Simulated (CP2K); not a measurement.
# BGeH5SO2 (SMILES O[B](O)[GeH2][SH]): AM1

What is the vertical ionisation energy of BGeH5SO2 at AM1? 

Program for the calculation: CP2K 2026.2.

3 further runs of the same task are left out: 1 that didn't finish, 2 set aside as unsound or not needed.

## 1. The molecule

The species is BGeH5SO2 (10 atoms), meant as a singlet with charge 0. SMILES: `O[B](O)[GeH2][SH]`. The shape comes from GFN2-xTB, which is rough for such elements, and wasn't checked as a minimum. This is one conformer, not always the lowest.

Bond lengths: O1–B2 1.343 Å, B2–O3 1.339 Å, B2–Ge4 2.031 Å, Ge4–S5 2.223 Å, O1–H6 0.961 Å, O3–H7 0.961 Å, Ge4–H8 1.518 Å, Ge4–H9 1.507 Å, S5–H10 1.326 Å. Some angles: O1–B2–O3 126.1°, O1–B2–Ge4 116.4°, O3–B2–Ge4 117.5°, B2–Ge4–S5 111.0°, B2–O1–H6 119.9°, B2–O3–H7 119.8°, B2–Ge4–H8 116.7°, B2–Ge4–H9 116.8°, S5–Ge4–H8 105.3°, S5–Ge4–H9 102.4°.

## 2. Energy and forces at AM1

The input, molecule.pdb:

```
HETATM    1 O    MOL A   1       0.311  -0.680  -1.547  1.00  0.00           O
HETATM    2 B    MOL A   1       0.668  -0.478  -0.268  1.00  0.00           B
HETATM    3 O    MOL A   1       1.904  -0.598   0.234  1.00  0.00           O
HETATM    4 Ge   MOL A   1      -0.806   0.108   1.001  1.00  0.00          GE
HETATM    5 S    MOL A   1      -1.598   2.107   0.435  1.00  0.00           S
HETATM    6 H    MOL A   1       0.972  -0.947  -2.192  1.00  0.00           H
HETATM    7 H    MOL A   1       2.630  -0.851  -0.342  1.00  0.00           H
HETATM    8 H    MOL A   1      -2.024  -0.793   1.095  1.00  0.00           H
HETATM    9 H    MOL A   1      -0.421   0.309   2.444  1.00  0.00           H
HETATM   10 H    MOL A   1      -1.634   1.822  -0.860  1.00  0.00           H
END
```

The input, mol.inp:

```
&FORCE_EVAL
 METHOD QUICKSTEP
 &DFT
  # Quickstep
  &QS
   METHOD AM1
   EPS_DEFAULT 1.0E-10
   &SE
    &COULOMB
     CUTOFF [angstrom] 50
     RC_RANGE [angstrom] 0
    &END COULOMB
    &EXCHANGE
     CUTOFF [angstrom] 50
     RC_RANGE [angstrom] 0
    &END EXCHANGE
   &END SE
  &END QS
  # no periodic images
  &POISSON
   PERIODIC NONE
   POISSON_SOLVER ANALYTIC
  &END POISSON
  # self-consistent field
  &SCF
   SCF_GUESS ATOMIC
   EPS_SCF 1.0E-06
   MAX_SCF 80
   ADDED_MOS 2
   &DIAGONALIZATION
    ALGORITHM STANDARD
   &END DIAGONALIZATION
   &MIXING
    METHOD DIRECT_P_MIXING
    ALPHA 0.4
   &END MIXING
  &END SCF
  &PRINT
   &MOMENTS
    PERIODIC F
    REFERENCE COM
    MAX_MOMENT 1
   &END MOMENTS
   &MO ON
    ENERGIES T
    OCCUPATION_NUMBERS T
    NDIGITS 6
    &EACH
     QS_SCF 0
    &END EACH
    ADD_LAST NUMERIC
   &END MO
   &HIRSHFELD OFF
   &END HIRSHFELD
  &END PRINT
 &END DFT
 # atoms, cell and kinds
 &SUBSYS
  # box in angstrom
  &CELL
   ABC 12.7 11.1 12.6
   PERIODIC NONE
  &END CELL
  &TOPOLOGY
   COORD_FILE_NAME molecule.pdb
   COORD_FILE_FORMAT PDB
   CONN_FILE_FORMAT OFF
   &CENTER_COORDINATES
   &END CENTER_COORDINATES
  &END TOPOLOGY
 &END SUBSYS
 &PRINT
  &FORCES ON
  &END FORCES
 &END PRINT
&END FORCE_EVAL

&GLOBAL
 PROJECT mol
 RUN_TYPE ENERGY_FORCE
 PRINT_LEVEL MEDIUM
&END GLOBAL
```

Run with:

```
$ OMP_NUM_THREADS=1 cp2k.psmp -i mol.inp -o mol.out
```

The log of the run:

```text
CP2K| version string:                                       CP2K version 2026.2
[...]
 GLOBAL| Method name                                                        CP2K
[...]
 GLOBAL| Run type                                                   ENERGY_FORCE
[...]
                             - Atoms:                                         10
[...]
                             - Spherical basis functions:                     25
[...]
 Number of electrons:                                                         30
[...]
     1 P_Mix/Diag. 0.40E+00    0.0     0.89320679       -32.7156502300 -3.27E+01
[...]
    19 DIIS/Diag.  0.26E-06    0.0     0.00000087       -38.8924050509 -1.49E-12
  *** SCF run converged in    19 steps ***
  Core-core repulsion energy [eV]:                           1946.73825512467192
  Core Hamiltonian energy [eV]:                             -1721.58061119293757
  Two-electron integral energy [eV]:                        -2566.94761375151347
  Electronic energy [eV]:                                   -3005.05441806869430
  Total energy [eV]:                                        -1058.31616294402238
  Atomic reference energy [eV]:                              1052.44631265424186
  Heat of formation [kcal/mol]:                              -135.36197409826900
[...]
 SE_DIPOLE| Moment [Debye]         -2.10344576       2.77926954       1.88817220
 SE_DIPOLE| Derivative [a.u.]       0.00000000       0.00000000       0.00000000
 ENERGY| Total FORCE_EVAL ( QS ) energy [hartree]            -38.892405050875446
 FORCES| Atomic forces [hartree/bohr]
 FORCES|   Atom     x               y               z               |f|
 FORCES|      1 -7.05867091E-03  6.51872800E-04 -2.70035024E-03   7.58562223E-03
 FORCES|      2 -1.22551105E-03  9.41838399E-04  5.18856500E-04   1.63038307E-03
 FORCES|      3  1.54205556E-03  7.19476263E-04  7.82067559E-03   8.00365842E-03
 FORCES|      4  1.46691985E-02 -1.94450693E-02 -4.13099643E-03   2.47054900E-02
 FORCES|      5 -6.29704924E-03  1.92823099E-02 -9.02745876E-03   2.22025971E-02
 FORCES|      6  7.79996758E-03  1.11723271E-03  1.19002574E-02   1.42724850E-02
 FORCES|      7 -1.03629274E-02 -1.83043174E-04 -9.46277099E-03   1.40345219E-02
 FORCES|      8 -5.13676725E-03 -7.82748692E-03 -3.91003409E-03   1.01461468E-02
 FORCES|      9  7.44829803E-03  1.90981349E-03  9.65433761E-03   1.23422350E-02
 FORCES|     10 -1.37859374E-03  2.83305579E-03 -6.62516569E-04   3.21957358E-03
 FORCES| Sum    -2.25514052E-16  5.67254577E-16  7.21644966E-16
 FORCES| Total atomic force                                       9.45201460E-16
[...]
```

Run time: 0.42 s. Hardware: 1 thread of Arm Neoverse N1, shared host; peak memory 0.14 GiB.

## 3. The doublet cation at the same level

molecule.pdb is that of step 2.

The input, qs.inp:

```
&GLOBAL
    PROJECT_NAME qs
    RUN_TYPE ENERGY_FORCE
    PRINT_LEVEL MEDIUM
&END GLOBAL

&FORCE_EVAL
    METHOD Quickstep
    &DFT
        CHARGE 1
        MULTIPLICITY 2
        LSD T
        &QS
            METHOD AM1
            EPS_DEFAULT 1.0E-10
            &SE
                &COULOMB
                    CUTOFF [angstrom] 50
                    RC_RANGE [angstrom] 0
                &END COULOMB
                &EXCHANGE
                    CUTOFF [angstrom] 50
                    RC_RANGE [angstrom] 0
                &END EXCHANGE
            &END SE
        &END QS
        &POISSON
            PERIODIC NONE
            POISSON_SOLVER ANALYTIC
        &END POISSON
        &SCF
            SCF_GUESS ATOMIC
            EPS_SCF 1.0E-06
            MAX_SCF 100
            ADDED_MOS 4
            &DIAGONALIZATION
                ALGORITHM STANDARD
            &END DIAGONALIZATION
            &MIXING
                METHOD DIRECT_P_MIXING
                ALPHA 0.4
            &END MIXING
        &END SCF
        &PRINT
            &MOMENTS
                PERIODIC F
                REFERENCE COM
                MAX_MOMENT 1
            &END MOMENTS
            &MO ON
                ENERGIES T
                OCCUPATION_NUMBERS T
                NDIGITS 6
                &EACH
                    QS_SCF 0
                &END EACH
                ADD_LAST NUMERIC
            &END MO
            &HIRSHFELD OFF
            &END HIRSHFELD
        &END PRINT
    &END DFT
    &SUBSYS
        &CELL
            ABC [angstrom] 12.7 11.1 12.6
            PERIODIC NONE
        &END CELL
        &TOPOLOGY
            COORD_FILE_NAME molecule.pdb
            COORD_FILE_FORMAT PDB
            CONN_FILE_FORMAT OFF
            &CENTER_COORDINATES
            &END CENTER_COORDINATES
        &END TOPOLOGY
    &END SUBSYS
    &PRINT
        &FORCES ON
        &END FORCES
    &END PRINT
&END FORCE_EVAL
```

Run with:

```
$ OMP_NUM_THREADS=1 cp2k.psmp -i qs.inp -o qs.out
```

The log of the run:

```text
CP2K| version string:                                       CP2K version 2026.2
[...]
 GLOBAL| Method name                                                        CP2K
[...]
 GLOBAL| Run type                                                   ENERGY_FORCE
[...]
                             - Atoms:                                         10
[...]
                             - Spherical basis functions:                     25
[...]
 Number of electrons:                                                         15
[...]
     1 P_Mix/Diag. 0.40E+00    0.0     0.45004107       -32.2562759366 -3.23E+01
[...]
    24 DIIS/Diag.  0.18E-06    0.0     0.00000087       -38.5653670234 -3.35E-11
  *** SCF run converged in    24 steps ***
  Core-core repulsion energy [eV]:                           1946.73825512467192
  Core Hamiltonian energy [eV]:                             -1680.81404143384270
  Two-electron integral energy [eV]:                        -2630.68243866520197
  Electronic energy [eV]:                                   -2996.15526076644392
  Total energy [eV]:                                        -1049.41700564177177
  Atomic reference energy [eV]:                              1052.44631265424186
  Heat of formation [kcal/mol]:                                69.85748479337218
[...]
 SE_DIPOLE| Moment [Debye]          1.91048688      -3.45607638       1.71418903
 SE_DIPOLE| Derivative [a.u.]       0.00000000       0.00000000       0.00000000
 ENERGY| Total FORCE_EVAL ( QS ) energy [hartree]            -38.565367023367024
 FORCES| Atomic forces [hartree/bohr]
 FORCES|   Atom     x               y               z               |f|
 FORCES|      1 -1.58124567E-02  7.44318643E-03  6.36545499E-03   1.85998341E-02
 FORCES|      2  2.16155524E-02 -8.41552718E-03 -1.43268523E-02   2.72637470E-02
 FORCES|      3 -1.24841703E-02  6.49100009E-03  1.33836348E-02   1.94193015E-02
 FORCES|      4  1.89328307E-02 -2.33412817E-02 -4.13677609E-03   3.03377723E-02
 FORCES|      5 -1.05353996E-02  2.53823120E-02 -9.89943346E-03   2.92105322E-02
 FORCES|      6  9.81757301E-03 -9.56495989E-04  1.08297757E-02   1.46486746E-02
 FORCES|      7 -8.89639885E-03 -2.06141907E-03 -1.12935709E-02   1.45237772E-02
 FORCES|      8 -1.01761820E-02 -9.71464055E-03 -3.19607005E-03   1.44271891E-02
 FORCES|      9  8.54989160E-03  2.23587927E-03  1.48214130E-02   1.72561318E-02
 FORCES|     10 -1.01124025E-03  2.93698673E-03 -2.54757563E-03   4.01729256E-03
 FORCES| Sum    -7.59808882E-16  1.24900090E-16  5.55111512E-16
 FORCES| Total atomic force                                       9.49240940E-16
[...]
```

Wall time 0.46 s (1 thread of Arm Neoverse N1, shared host); peak memory 0.14 GiB.

## 4. Outcome

At AM1:

```
                                                   quantity            value
                             singlet BGeH5SO2: total energy     -38.89241 Eh
                            singlet BGeH5SO2: dipole moment           3.96 D
                              singlet BGeH5SO2: HOMO energy         -9.28 eV
                              singlet BGeH5SO2: LUMO energy         -1.28 eV
                            singlet BGeH5SO2: HOMO–LUMO gap          8.00 eV
singlet BGeH5SO2: heat of formation at this unrelaxed shape  -135.4 kcal/mol
                 singlet BGeH5SO2: largest force on an atom       1.270 eV/Å
                               doublet cation: total energy     -38.56537 Eh
         doublet cation: HOMO energy (highest over α and β)        -15.98 eV
          doublet cation: LUMO energy (lowest over α and β)         -8.52 eV
  doublet cation: heat of formation at this unrelaxed shape    69.9 kcal/mol
                   doublet cation: largest force on an atom       1.560 eV/Å
         vertical ionisation energy (to the doublet cation)         8.899 eV
```

The vertical ionisation energy comes to 8.90 eV (205 kcal/mol). The largest force (singlet BGeH5SO2) is 1.27 eV/Å: the shape isn't a stationary point for this species at this level.
